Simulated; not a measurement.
# RuS2: magnetic states

This session on RuS2 sets out to find which magnetic order is lowest.

Method: DFT PBE, scalar-relativistic, plane waves, PAW for the base; runs at other levels say so in their headings and inputs.

2 further runs of the same task are left out: 2 that didn't finish.

### 1 The structure to begin with

It takes space group P-3m1 (No. 164, trigonal). The conventional cell has a = 3.438 Å, b = 3.438 Å, c = 5.152 Å, α = 90.00°, β = 90.00°, γ = 120.00°. Ru (site symmetry -3m) is surrounded by 6 S at 2.38 Å. S (site symmetry 3m) is surrounded by 3 Ru at 2.38 Å.

As a file:

```
Ru S
1.0
     3.43759    0.00000    0.00000
    -1.71880    2.97704    0.00000
     0.00000    0.00000    5.15229
Ru S
1 2
Direct
  0.00000 0.00000 0.00000
  0.33333 0.66667 0.25373
  0.66667 0.33333 0.74627
```

It is the result of an earlier relaxation at this level (volume 17.58 Å³/atom; gap on the mesh: none (metal), site moments up to 0.5 μB).

This is a hypothetical structure, made by putting the elements on a prototype's sites.

### 2 Magnetic start with U = 2 eV: ferromagnetic

input.yaml reads:

```yaml
crystal:
  lattice:
    - [3.4375932958, 0.0, 0.0]
    - [-1.7187966479, 2.977043122, 0.0]
    - [0.0, 0.0, 5.1522938752]
  atoms:
    - { symbol: Ru, position: [0.0, 0.0, 0.0], spin: 2.0 }
    - { symbol: S, position: [0.3333333333, 0.6666666667, 0.2537349879] }
    - { symbol: S, position: [0.6666666667, 0.3333333333, 0.7462650121] }
basis:
  ecutwfc: 420
kpoints:
  mp_grid: { grid: [12, 12, 8] }
hamiltonian:
  xc: pbe
  hubbard: { sites: [{ species: Ru, l: d, u_eff: 2.0 }] }
scf:
  occupations: { method: gaussian, width: 0.05 }
output:
  forces: true
  stress: true
  eigenvalues: true
  populations: true
magnetization:
  spin_polarized: true
```

Run with:

```console
dft run input.yaml --threads 1 --pin off --max-ram 2560MiB --backend cpu --events-out ev --progress --plain --runs-dir out
```

Standard output:

```text
Warning: RAYON_NUM_THREADS=1 ignored (pool sized by the plan → 1); use --threads N
Ru: projections on atomic orbitals take those of the free atom [Ar 3d10] 4s2 4p6 4d7 5s1, of charge +0.00 (hamiltonian.pseudopotentials.projection_atoms); the dataset's partial waves leave at most 8.1e-6 of an orbital's norm unspanned inside its sphere
S: projections on atomic orbitals take those of the free atom [Ne] 3s2 3p4, of charge +0.00 (hamiltonian.pseudopotentials.projection_atoms); the dataset's partial waves leave at most 1.6e-7 of an orbital's norm unspanned inside its sphere
Engine: dft, x86_64-unknown-linux-gnu
Pseudopotentials: kind: paw
Pseudopotential: Ru, paw, valence charge 16, recommended cutoff 420 eV (normal), Ru.paw
Pseudopotential: S, paw, valence charge 6, recommended cutoff 420 eV (normal), S.paw
Functional definition: PBE
  parameter kappa = 0.804
  parameter beta = 0.06672455060314922
  exchange = pbe_x(kappa = kappa, mu = beta*pi^2/3)
  correlation = pbe_c(beta = beta)
Crystal: 3 atoms, lattice volume = 52.728 Å³
Basis set: ecut = 420 eV, 1037 PW (Γ), exchange–correlation on 48×48×72 points (8 copies of the dense FFT grid, shifted against one another)
Bands: 19, of which v1, the nominal top of the filled ones, is band 14 counted from 1 (13 counted from 0)
Symmetry: 12 space group operations
Space group: P-3m1 (ITA 164), of the structure as read, at distance tolerance 3.7e-5 Å
Magnetic group: BNS 164.85 (UNI 1315), of the structure as read, at distance tolerance 3.7e-5 Å
k-points: 131 of 1152
Non-local potential: Ru, projectors of the file, l = 0: 3, l = 1: 2, l = 2: 2, l = 3: 1
Non-local potential: S, projectors of the file, l = 0: 2, l = 1: 2, l = 2: 2
PAW form: soft (Blöchl's): semilocal exchange-correlation on the pseudo side does not see the compensation charge
PAW one-centre angular grid: Ru, 590 points (default); XC on 64 Gauss nodes
PAW one-centre angular grid: S, 110 points (default); XC on 64 Gauss nodes
Initial density: superposition of atomic densities (chi_scale 0.1, normalization cell)
Starting moments: Σ|m| = 2 μB on 1 of 3 sites
Initial wavefunctions: pseudopotential atomic-orbital guess
Functional: x = pbe(κ = 0.804, μ = 0.2195149727645171), c = pbe(β = 0.06672455060314922)
SCF iter   1: F=—  HF=-7682.190434 eV  |F-HF|=—  |Δ(HF+E_count)|=         —  Δρ=6.53e-2 (↑6.53e-2 ↓3.80e-2)  dr2=6.60e0  dr2_m=2.79e-1  M=1.832 μB ∫|m|=1.890 μB  β_m=0.30  ethr=3.10e-3  ⟨swp⟩=5.4  Hψ=24723  notcnv=0
preconditioner: auto → Kerker (q_TF=auto, 2.455 Å⁻¹)  [metal: Δε(μ)=0.024 eV  Ē_g=9.585 eV  σ=0.050 eV  W_gap=0.27  n_scr=22 (ndim 8)  ℏωp=22.9 eV  f_vac=0.000  D(μ)=0.55/eV (n_scr^D=2)]
spin=Collinear: Kerker preconditioning applied to the charge; magnetization (m = ρ↑ − ρ↓) channel mixes plain (no charge-response kernel on spin).
SCF iter   2: F=—  HF=-7681.375162 eV  |F-HF|=—  |Δ(HF+E_count)|=   8.15e-1  Δρ=3.49e-2 (↑3.49e-2 ↓1.91e-2)  dr2=8.31e-1  dr2_m=1.68e-1  M=1.717 μB ∫|m|=1.754 μB  β_m=0.30  ethr=3.10e-3  ⟨swp⟩=3.0  Hψ=11394  notcnv=0  defer=236
SCF iter   3: F=—  HF=-7681.366786 eV  |F-HF|=—  |Δ(HF+E_count)|=   8.38e-3  Δρ=2.59e-2 (↑1.80e-2 ↓2.59e-2)  dr2=2.82e-1  dr2_m=1.76e-1  M=1.446 μB ∫|m|=1.488 μB  β_m=0.30  ethr=2.97e-3  ⟨swp⟩=2.6  Hψ=7770  notcnv=0  defer=217
SCF iter   4: F=—  HF=-7681.576821 eV  |F-HF|=—  |Δ(HF+E_count)|=   2.10e-1  Δρ=2.76e-2 (↑2.76e-2 ↓1.76e-2)  dr2=1.46e0  dr2_m=5.25e-2  M=1.759 μB ∫|m|=1.786 μB  β_m=1.00  ethr=1.01e-3  ⟨swp⟩=3.1  Hψ=11373  notcnv=0  defer=200
SCF iter   5: F=—  HF=-7681.428024 eV  |F-HF|=—  |Δ(HF+E_count)|=   1.49e-1  Δρ=8.71e-3 (↑7.02e-3 ↓8.71e-3)  dr2=1.18e-2  dr2_m=2.84e-2  M=1.524 μB ∫|m|=1.563 μB  β_m=0.30  ethr=1.01e-3  ⟨swp⟩=2.3  Hψ=9557  notcnv=0  defer=196
SCF iter   6: F=—  HF=-7681.450447 eV  |F-HF|=—  |Δ(HF+E_count)|=   2.24e-2  Δρ=7.82e-3 (↑6.45e-3 ↓7.82e-3)  dr2=6.77e-3  dr2_m=2.43e-2  M=1.480 μB ∫|m|=1.516 μB  β_m=0.30  ethr=4.21e-5  ⟨swp⟩=1.9  Hψ=8517  notcnv=0  defer=184
SCF iter   7: F=—  HF=-7681.469190 eV  |F-HF|=—  |Δ(HF+E_count)|=   1.87e-2  Δρ=9.33e-3 (↑4.78e-3 ↓9.33e-3)  dr2=2.68e-2  dr2_m=2.31e-2  M=1.433 μB ∫|m|=1.466 μB  β_m=0.30  ethr=2.42e-5  ⟨swp⟩=2.1  Hψ=7997  notcnv=0  defer=184
Mixer restart at iter 7: flushing history
spin-set hold released at iteration 7 (site moments contracting): the magnetisation degrees of freedom join the quasi-Newton model from the next iteration; the mixer history was flushed
SCF iter   8: F=—  HF=-7681.478722 eV  |F-HF|=—  |Δ(HF+E_count)|=   9.53e-3  Δρ=6.68e-3 (↑4.73e-3 ↓6.68e-3)  dr2=6.73e-3  dr2_m=1.52e-2  M=1.423 μB ∫|m|=1.453 μB  β_m=0.65  ethr=2.42e-5  ⟨swp⟩=1.9  Hψ=7385  notcnv=0  defer=184
SCF iter   9: F=—  HF=-7681.501065 eV  |F-HF|=—  |Δ(HF+E_count)|=   2.23e-2  Δρ=6.15e-3 (↑2.11e-3 ↓6.15e-3)  dr2=2.18e-2  dr2_m=7.64e-3  M=1.324 μB ∫|m|=1.347 μB  β_m=0.71  ethr=2.40e-5  ⟨swp⟩=2.1  Hψ=7140  notcnv=0  defer=184
SCF iter  10: F=—  HF=-7681.507147 eV  |F-HF|=—  |Δ(HF+E_count)|=   6.08e-3  Δρ=1.34e-3 (↑1.10e-3 ↓1.34e-3)  dr2=5.91e-4  dr2_m=6.20e-4  M=1.232 μB ∫|m|=1.249 μB  β_m=0.86  ethr=2.40e-5  ⟨swp⟩=2.4  Hψ=9654  notcnv=0  defer=171
SCF iter  11: F=—  HF=-7681.508248 eV  |F-HF|=—  |Δ(HF+E_count)|=   1.10e-3  Δρ=5.06e-4 (↑5.06e-4 ↓4.63e-4)  dr2=2.65e-4  dr2_m=8.49e-5  M=1.160 μB ∫|m|=1.174 μB  β_m=0.93  ethr=2.11e-6  ⟨swp⟩=2.0  Hψ=9399  notcnv=0  defer=166
SCF iter  12: F=—  HF=-7681.508382 eV  |F-HF|=—  |Δ(HF+E_count)|=   1.35e-4  Δρ=3.61e-4 (↑1.08e-4 ↓3.61e-4)  dr2=7.26e-5  dr2_m=2.07e-5  M=1.163 μB ∫|m|=1.177 μB  β_m=0.96  ethr=9.46e-7  ⟨swp⟩=2.3  Hψ=7467  notcnv=0  defer=162
SCF iter  13: F=—  HF=-7681.508446 eV  |F-HF|=—  |Δ(HF+E_count)|=   6.35e-5  Δρ=1.01e-4 (↑4.70e-5 ↓1.01e-4)  dr2=4.49e-6  dr2_m=1.83e-6  M=1.149 μB ∫|m|=1.164 μB  β_m=0.98  ethr=2.59e-7  ⟨swp⟩=2.0  Hψ=8335  notcnv=0  defer=162
SCF iter  14: F=—  HF=-7681.508453 eV  |F-HF|=—  |Δ(HF+E_count)|=   7.59e-6  Δρ=4.69e-5 (↑1.62e-5 ↓4.69e-5)  dr2=6.49e-7  dr2_m=3.83e-7  M=1.146 μB ∫|m|=1.161 μB  β_m=0.99  ethr=1.60e-8  ⟨swp⟩=2.0  Hψ=8473  notcnv=0  defer=162
iter 15 did not close the SCF: its close was put off for a magnetic moment that had not settled (scf_convergence_deferred on its scf_iter line)
SCF iter  15: F=-7681.508456 eV  HF=-7681.508456 eV  |F-HF|=9.51e-10  |Δ(HF+E_count)|=   2.15e-6  Δρ=9.77e-6 (↑5.07e-6 ↓9.77e-6)  dr2=8.41e-8  dr2_m=6.52e-9  M=1.145 μB ∫|m|=1.159 μB  β_m=1.00  ethr=3.57e-10  ⟨swp⟩=6.1  Hψ=25941  notcnv=0
SCF iter  16: F=-7681.508456 eV  HF=-7681.508456 eV  |F-HF|=1.57e-9  |Δ(HF+E_count)|=   5.54e-8  Δρ=2.41e-6 (↑2.41e-6 ↓2.39e-6)  dr2=1.45e-8  dr2_m=3.92e-10  M=1.144 μB ∫|m|=1.159 μB  ethr=3.00e-10  ⟨swp⟩=2.0  Hψ=18152  notcnv=0
SCF 1 converged in 16 iterations: F = -7681.508456 eV  dr2 = 1.45e-8
Symmetry: 4 space group operations
k-points: 320 of 1152
Initial density: read from a saved state, or passed on in memory by an earlier SCF of this step, an earlier step, the calling program or the single point that the run made first
Starting moments: Σ|m| = 2 μB on 1 of 3 sites; this step starts from the density that it was given
SCF iter   1: F=—  HF=-7681.311498 eV  |F-HF|=—  |Δ(HF+E_count)|=         —  Δρ=3.06e-2 (↑8.57e-4 ↓3.06e-2)  dr2=1.69e-1  dr2_m=1.13e-1  M=1.094 μB ∫|m|=1.114 μB  ethr=3.57e-6  ⟨swp⟩=1.1  Hψ=97303  notcnv=0
preconditioner: auto → Kerker (q_TF=auto, 2.455 Å⁻¹)  [metal: Δε(μ)=0.005 eV  Ē_g=9.409 eV  σ=0.050 eV  W_gap=0.05  n_scr=22 (ndim 8)  ℏωp=22.9 eV  f_vac=0.006  D(μ)=2.04/eV (n_scr^D=22)]
spin=Collinear: Kerker preconditioning applied to the charge; magnetization (m = ρ↑ − ρ↓) channel mixes plain (no charge-response kernel on spin).
SCF iter   2: F=—  HF=-7681.524062 eV  |F-HF|=—  |Δ(HF+E_count)|=         —  Δρ=1.86e-3 (↑1.86e-3 ↓1.39e-3)  dr2=4.45e-3  dr2_m=2.65e-4  M=1.082 μB ∫|m|=1.101 μB  ethr=3.57e-6  ⟨swp⟩=1.0  Hψ=72172  notcnv=0
SCF iter   3: F=—  HF=-7681.523379 eV  |F-HF|=—  |Δ(HF+E_count)|=   6.82e-4  Δρ=2.82e-4 (↑2.72e-4 ↓2.82e-4)  dr2=7.02e-5  dr2_m=2.27e-5  M=1.076 μB ∫|m|=1.096 μB  ethr=3.57e-6  ⟨swp⟩=1.0  Hψ=35220  notcnv=0
SCF iter   4: F=—  HF=-7681.523424 eV  |F-HF|=—  |Δ(HF+E_count)|=   4.45e-5  Δρ=4.25e-5 (↑2.83e-5 ↓4.25e-5)  dr2=1.77e-6  dr2_m=1.06e-7  M=1.066 μB ∫|m|=1.086 μB  ethr=2.51e-7  ⟨swp⟩=1.0  Hψ=35224  notcnv=0
SCF iter   5: F=—  HF=-7681.523424 eV  |F-HF|=—  |Δ(HF+E_count)|=   2.77e-7  Δρ=7.18e-6 (↑7.18e-6 ↓4.25e-6)  dr2=5.14e-8  dr2_m=3.16e-9  M=1.066 μB ∫|m|=1.086 μB  ethr=3.57e-10  ⟨swp⟩=1.4  Hψ=37221  notcnv=0
SCF iter   6: F=-7681.523424 eV  HF=-7681.523424 eV  |F-HF|=1.66e-9  |Δ(HF+E_count)|=   1.01e-8  Δρ=1.01e-6 (↑9.30e-7 ↓1.01e-6)  dr2=2.12e-9  dr2_m=6.21e-11  M=1.066 μB ∫|m|=1.086 μB  ethr=1.84e-10  ⟨swp⟩=1.1  Hψ=33801  notcnv=0
SCF iter   7: F=-7681.523424 eV  HF=-7681.523424 eV  |F-HF|=1.64e-9  |Δ(HF+E_count)|=  1.09e-11  Δρ=1.01e-6 (↑9.28e-7 ↓1.01e-6)  dr2=2.10e-9  dr2_m=6.36e-11  M=1.066 μB ∫|m|=1.086 μB  ethr=7.56e-12  ⟨swp⟩=1.0  Hψ=41543  notcnv=0
SCF 2 converged in 7 iterations: F = -7681.523424 eV  dr2 = 2.10e-9
iter 1 solved again at ethr=1.52e-7 eV; its pass at ethr=3.10e-3 eV (dr2=4.25e-5 eV) is discarded
SCF iter   1: F=—  HF=-7681.523424 eV  |F-HF|=—  |Δ(HF+E_count)|=         —  Δρ=1.17e-6 (↑1.09e-6 ↓1.17e-6)  dr2=3.25e-9  dr2_m=6.76e-11  M=1.066 μB ∫|m|=1.086 μB  β_m=0.30  ethr=1.52e-7  ⟨swp⟩=3.0  Hψ=97229  notcnv=0
eigensolver tolerance schedule: the retry pair's looser diagonalisation over-reported the residual by 13067.35 of it (diagonalisation noise at 1.78 of the residual, at the tolerance the schedule requests for it); recorded, not acted on — ethr = c·dr2/N_el stays at c = 1.0e-1
preconditioner: auto → Kerker (q_TF=auto, 2.455 Å⁻¹)  [metal: Δε(μ)=0.007 eV  Ē_g=9.364 eV  σ=0.050 eV  W_gap=0.07  n_scr=22 (ndim 8)  ℏωp=22.9 eV  f_vac=0.006  D(μ)=1.85/eV (n_scr^D=22)]
spin=Collinear: Kerker preconditioning applied to the charge; magnetization (m = ρ↑ − ρ↓) channel mixes plain (no charge-response kernel on spin).
SCF iter   2: F=-7681.523424 eV  HF=-7681.523424 eV  |F-HF|=7.59e-10  |Δ(HF+E_count)|=   2.00e-8  Δρ=5.76e-7 (↑5.11e-7 ↓5.76e-7)  dr2=9.78e-10  dr2_m=3.67e-11  M=1.066 μB ∫|m|=1.086 μB  ethr=1.16e-11  ⟨swp⟩=6.0  Hψ=48506  notcnv=0
SCF 3 converged in 2 iterations: F = -7681.523424 eV  dr2 = 9.78e-10
SCF converged after 2 iterations
Magnetization: 1.0659 μB (14.5329 up, 13.4671 down)
Absolute magnetization: 1.0853 μB (∫|ρ↑−ρ↓|, with the PAW one-centre terms)
Spin contamination: 0.0235 ħ² per cell (⟨S²⟩ above its minimum at these occupations)
Per-site moments (μB) at R_I (Å): [(0.7098377922364667, 0.9803359276312051), (0.08091997106308314, 0.9803359276312051), (0.08091997106308312, 0.9803359276312054)]
Free energy (F): -7681.523424 eV
Harris-Foulkes:  -7681.523424 eV  (|F-HF|=7.59e-10)
Internal energy: -7681.521117 eV  (E = F + TS)
E sigma→0 (E₀):  -7681.522270 eV
Entropy (-TS):   -0.002307 eV (-0.769 meV/atom)
Fermi energy:    10.268417 eV
--- Per-component energies (eV) ---
  E_band       = -211.337538
  E_kinetic    = 726.969853
  E_local      = -2594.046025  (includes V_loc(G=0)·N_el)
  E_nonlocal   = 402.202327
  E_hartree    = 951.060371
  E_xc         = -383.466928
  E_vxc        = -412.435991  (∫ρ·V_xc dr)
  E_hubbard    = 1.730668  (on-site DFT+U / exact-exchange correction)
  E_vhub       = -3.627455  (the Hubbard potential's part of the band-sum identity)
  E_paw        = -4662.023215  (= ΣΔE_a)
  E_vpaw       = -232.521245  (= ΣTr[D̂ρ^β])
  E_aug_tail   = -0.000180  (compensation charges beyond the density's cutoff)
  E_ewald      = -2123.947989
  E_smearing   = -0.002307  (= −TS)
  E_closure    = 0.000000  (closes the sum)
  Σ components = -7681.523424   (vs F -7681.523424, Δ=0.00e0)
--- Forces (eV/Å), atoms counted from 1 ---
  atom   1  Ru     0.00000000     0.00000000     0.00000000
  atom   2  S     -0.01158773     0.00669018     0.17128714
  atom   3  S      0.01158773    -0.00669018    -0.17128714
  max |Σ_I F_I| component: 0.00e0 eV/Å
--- Stress (GPa, compression-positive) ---
        1.731335      -2.022303      -0.245766
       -2.022303      -0.603820       0.141893
       -0.245767       0.141893       1.039962
  P = ⅓ Tr σ = 0.7225 GPa (7.225 kbar)
--- Band table (eV; the first three rows and the last of 640) ---
  k-point 0 ↑: bands = ["-62.3800", "-32.5219", "-32.5219", "-32.1726", "-4.1861", "-1.7464", "3.8034", "5.2588", "5.3091", "7.6787", "7.9307", "9.3217", "9.9881", "9.9956", "10.7372", "13.1401", "13.1416", "15.8686", "17.5342"]
  k-point 1 ↑: bands = ["-62.3800", "-32.5219", "-32.5219", "-32.1726", "-4.1297", "-1.8760", "3.9969", "5.2663", "5.3161", "7.6728", "7.9249", "9.1541", "9.9348", "9.9418", "10.6717", "13.2378", "13.2404", "15.9640", "17.7841"]
  k-point 2 ↑: bands = ["-62.3800", "-32.5219", "-32.5219", "-32.1727", "-3.9687", "-2.1993", "4.4984", "5.2852", "5.3333", "7.6586", "7.9112", "8.6753", "9.8137", "9.8199", "10.5611", "13.4731", "13.4783", "16.2484", "18.3513"]
  k-point 319 ↓: bands = ["-61.7970", "-31.8785", "-31.8211", "-31.7677", "-2.4526", "-1.8251", "4.2188", "5.4708", "5.9768", "6.8560", "8.7558", "8.9277", "9.3980", "9.5333", "10.4385", "13.1277", "14.4281", "16.1560", "17.3717"]
Occupation matrices written to <dir>
--- Löwdin populations: 3 sites ---
  site symbol       q [e]    m [muB]
     0     Ru     15.6505     0.8096
     1      S      6.0895     0.1264
     2      S      6.0895     0.1264
  spilling = 0.006091 (of n_electrons = 28.000000)
```

It took 8 min on 1 thread of Intel Xeon at 2.50GHz (Skylake/Cascade Lake), shared host; peak memory 1.7 GiB.

Result: -2560.5074 eV/atom at zero smearing, pressure 0.72 GPa, largest force 0.172 eV/Å and no gap on the mesh. Site moments in spheres: Ru +0.71, S +0.08 (×2) μB; cell moment 1.07 μB. The log warns that the count of filled bands differs between k-points.

[end of part 1 of 4]
